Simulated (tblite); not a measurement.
# CH5FInN (SMILES C[NH][InH][F]): IPEA1-xTB

Aim: the energy change on altering one bond length of CH5FInN at IPEA1-xTB, from 2 runs. 

The calculation is run with tblite 0.8.0.

31 further runs of the same task are left out: 31 set aside as unsound or not needed.

## (1) The molecule

The species is CH5FInN (9 atoms), meant as a singlet with charge 0. As SMILES, `C[NH][InH][F]`. Geometry: relaxed at PBE0-D4/def2-TZVP. This is one conformer, not always the lowest.

Bond lengths: C1–N2 1.447 Å, N2–In3 1.984 Å, In3–F4 1.963 Å, C1–H5 1.097 Å, C1–H6 1.097 Å, C1–H7 1.091 Å, N2–H8 1.006 Å, In3–H9 1.685 Å. Some angles: C1–N2–In3 125.2°, N2–In3–F4 104.9°, C1–N2–H8 113.9°, In3–N2–H8 120.9°, N2–C1–H5 112.1°, N2–C1–H6 112.2°, N2–C1–H7 109.8°, N2–In3–H9 137.6°, F4–In3–H9 117.5°, H5–C1–H6 107.8°.

## (2) Energy and gradient at IPEA1-xTB

job.py

```python
import json
import numpy as np
from tblite.interface import Calculator
from tblite.interface import symbols_to_numbers

geometry = """
C     -0.011600     0.845100    -1.001200
N     -0.688000     0.149400     0.072200
In     0.161700    -1.154100     1.303100
F      2.032300    -1.257800     0.716200
H     -0.455000     0.624300    -1.980100
H     -0.027600     1.933500    -0.863800
H      1.034500     0.536300    -1.039500
H     -1.661300     0.388500     0.164300
H     -0.296500    -2.111600     2.611700
"""
lines = [l.split() for l in geometry.strip().splitlines()]
symbols = [l[0] for l in lines]
numbers = np.array(symbols_to_numbers(symbols))
positions = np.array([l[1:4] for l in lines], float) / 0.52917721

calculator = Calculator("IPEA1-xTB", numbers, positions, charge=0, uhf=0)
calculator.set("verbosity", 0)
calculator.set("accuracy", 0.1)
calculator.add("spin-polarization", 1.0)
wfn = calculator.singlepoint()

print(f"E(total): {wfn.get('energy'):.8f} Eh")
eps = np.atleast_2d(wfn.get("orbital-energies")) * 27.211386
occ = np.atleast_2d(wfn.get("orbital-occupations"))
filled = occ.sum(axis=0) if eps.shape[0] == 1 else occ[0]
homo = np.nonzero(filled > 0.5)[0].max()
print("  MO   occupation   energy/eV")
for i in range(max(0, homo - 4), min(eps.shape[1], homo + 5)):
    print(f"{i + 1:4d} {filled[i]:10.4f} {eps[0, i]:12.4f}")
mu = wfn.get("dipole") * 2.541746
print(f"|mu|: {np.linalg.norm(mu):.4f} D, components " + " ".join(f"{c:.4f}" for c in mu))
q = wfn.get("charges")
g = wfn.get("gradient")
print("atom     charge      dE/dx        dE/dy        dE/dz   (Eh/bohr)")
for i, s in enumerate(symbols):
    print(f"{s:<2}{i + 1:<3} {q[i]:9.4f} {g[i, 0]:12.7f} {g[i, 1]:12.7f} {g[i, 2]:12.7f}")
print(f"gradient norm {np.linalg.norm(g):.6f} Eh/bohr")
out = {k: np.asarray(wfn.get(k)).tolist() for k in ("energy", "gradient", "charges", "dipole", "orbital-energies", "orbital-occupations")}
out.update(symbols=symbols, positions=(positions * 0.529177210903).tolist())
json.dump(out, open("results.json", "w"))
```

Run with:

```sh
$ python job.py
```

What it wrote:

```text
E(total): -15.91009432 Eh
  MO   occupation   energy/eV
   8     1.0000     -13.8775
   9     1.0000     -13.7841
  10     1.0000     -13.5849
  11     1.0000     -12.8443
  12     1.0000     -11.0308
  13     0.0000      -7.6173
  14     0.0000      -5.7390
  15     0.0000      -5.2493
  16     0.0000      -5.1719
|mu|: 4.3360 D, components -4.2050 0.8987 0.5578
atom     charge      dE/dx        dE/dy        dE/dz   (Eh/bohr)
C 1      0.0112   -0.0056817   -0.0117634    0.0159562
N 2     -0.3187    0.0025384   -0.0012571    0.0009791
In3      0.3776   -0.0158990    0.0262461   -0.0253142
F 4     -0.3213    0.0077318   -0.0007304   -0.0020362
H 5      0.0249    0.0002942   -0.0001355   -0.0037193
H 6      0.0248    0.0014614    0.0033346   -0.0007335
H 7      0.0340   -0.0004163   -0.0010766    0.0014525
H 8      0.1698    0.0132469   -0.0088656    0.0053096
H 9     -0.0024   -0.0032756   -0.0057521    0.0081058
gradient norm 0.050041 Eh/bohr
```

Run time: 0.34 s. Hardware: 1 thread of Intel Xeon at 2.50GHz (Skylake/Cascade Lake), shared host.

## (3) The distorted shape, same level

geom.xyz

```xyz
9

C      0.191342     1.053833    -1.323255
N     -0.688000     0.149400     0.072200
In     0.161700    -1.154100     1.303100
F      2.032300    -1.257800     0.716200
H     -0.252058     0.833033    -2.302155
H      0.175342     2.142233    -1.185855
H      1.237442     0.745033    -1.361555
H     -1.661300     0.388500     0.164300
H     -0.296500    -2.111600     2.611700
```

run.py

```python
# IPEA1-xTB energy and gradient with ASE
import json
import numpy as np
from ase.io import read
from tblite.ase import TBLite
from ase.units import kJ, mol as mol_
from ase.units import Debye

mol = read("geom.xyz")
start = mol.get_positions()

mol.calc = TBLite(method="IPEA1-xTB", charge=0, accuracy=0.1, spin_polarization=1.0)
print(f"Energy: {mol.get_potential_energy() / (kJ / mol_):.6f} kJ/mol")
print(f"Dipole: {np.linalg.norm(mol.get_dipole_moment()) / Debye:.4f} D")
for a, q in zip(mol, mol.get_charges()):
    print(f"{a.symbol}{a.index + 1} {q:+.4f}")
print("Forces (eV/angstrom):")
for a, F in zip(mol, mol.get_forces()):
    print(f"{a.symbol:<2} {F[0]:11.6f} {F[1]:11.6f} {F[2]:11.6f}")
json.dump(dict(energy=mol.get_potential_energy(), forces=mol.get_forces().tolist(), dipole=mol.get_dipole_moment().tolist(), charges=mol.get_charges().tolist(),
               symbols=mol.get_chemical_symbols(), start=start.tolist(), final=mol.positions.tolist()), open("results.json", "w"))
```

Run with:

```sh
$ python run.py
```

What it wrote:

```text
------------------------------------------------------------
  cycle        total energy    energy error   density error
------------------------------------------------------------
      1     -15.40832325349  -1.5536975E+01   3.7144795E-01
      2     -15.57556436034  -1.6724111E-01   2.3394295E-01
      3     -15.70986489443  -1.3430053E-01   1.6577415E-01
      4     -15.83802493161  -1.2816004E-01   3.5600773E-02
      5     -15.84224353049  -4.2185989E-03   9.9395422E-03
      6     -15.84312870608  -8.8517559E-04   3.2292388E-03
      7     -15.84318592893  -5.7222853E-05   8.8954666E-04
      8     -15.84318943409  -3.5051572E-06   4.6010135E-04
      9     -15.84319017288  -7.3879438E-07   8.2835189E-05
     10     -15.84319020757  -3.4690592E-08   7.3090407E-06
     11     -15.84319020799  -4.1839066E-10   1.4836623E-06
------------------------------------------------------------

 total:                                   0.024 sec
Energy: -41596.290168 kJ/mol
Dipole: 4.2137 D
C1 +0.0068
N2 -0.3341
In3 +0.3436
F4 -0.3311
H5 +0.0481
H6 +0.0481
H7 +0.0487
H8 +0.1687
H9 +0.0012
Forces (eV/angstrom):
C    -1.879024   -1.579228    2.572070
N     3.141354    2.959343   -4.688663
In    0.738055   -0.956711    0.863011
F    -0.404912    0.053126    0.089572
H    -0.309827   -0.351309    1.026918
H    -0.460823   -0.813563    0.632945
H    -0.525102   -0.349443    0.610306
H    -0.504807    0.688658   -0.613651
H     0.205086    0.349127   -0.492508
```

It took 1.9 s on 1 thread of Intel Xeon at 2.50GHz (Skylake/Cascade Lake), shared host.

## (4) Outcome

Level: IPEA1-xTB.

| quantity | value |
| --- | --- |
| first shape: total energy | -15.91009 Eh |
| first shape: dipole moment | 4.34 D |
| first shape: HOMO energy | -11.03 eV |
| first shape: LUMO energy | -7.62 eV |
| first shape: HOMO–LUMO gap | 3.41 eV |
| first shape: largest force on an atom | 2.046 eV/Å |
| distorted shape: total energy | -15.84319 Eh |
| distorted shape: dipole moment | 4.21 D |
| distorted shape: largest force on an atom | 6.373 eV/Å |
| energy change with the C1–N2 bond stretched from 1.447 to 1.881 Å | 1.821 eV |

What this shows: With the C1–N2 bond stretched from 1.447 to 1.881 Å the energy rises by 1.82 eV (176 kJ/mol). The first shape isn't relaxed at this level, so the change isn't measured from a minimum. The largest force (first shape) is 2.05 eV/Å: the shape isn't a stationary point for this species at this level. Mulliken charges (first shape) run from -0.32 on F4 to +0.38 on In3.
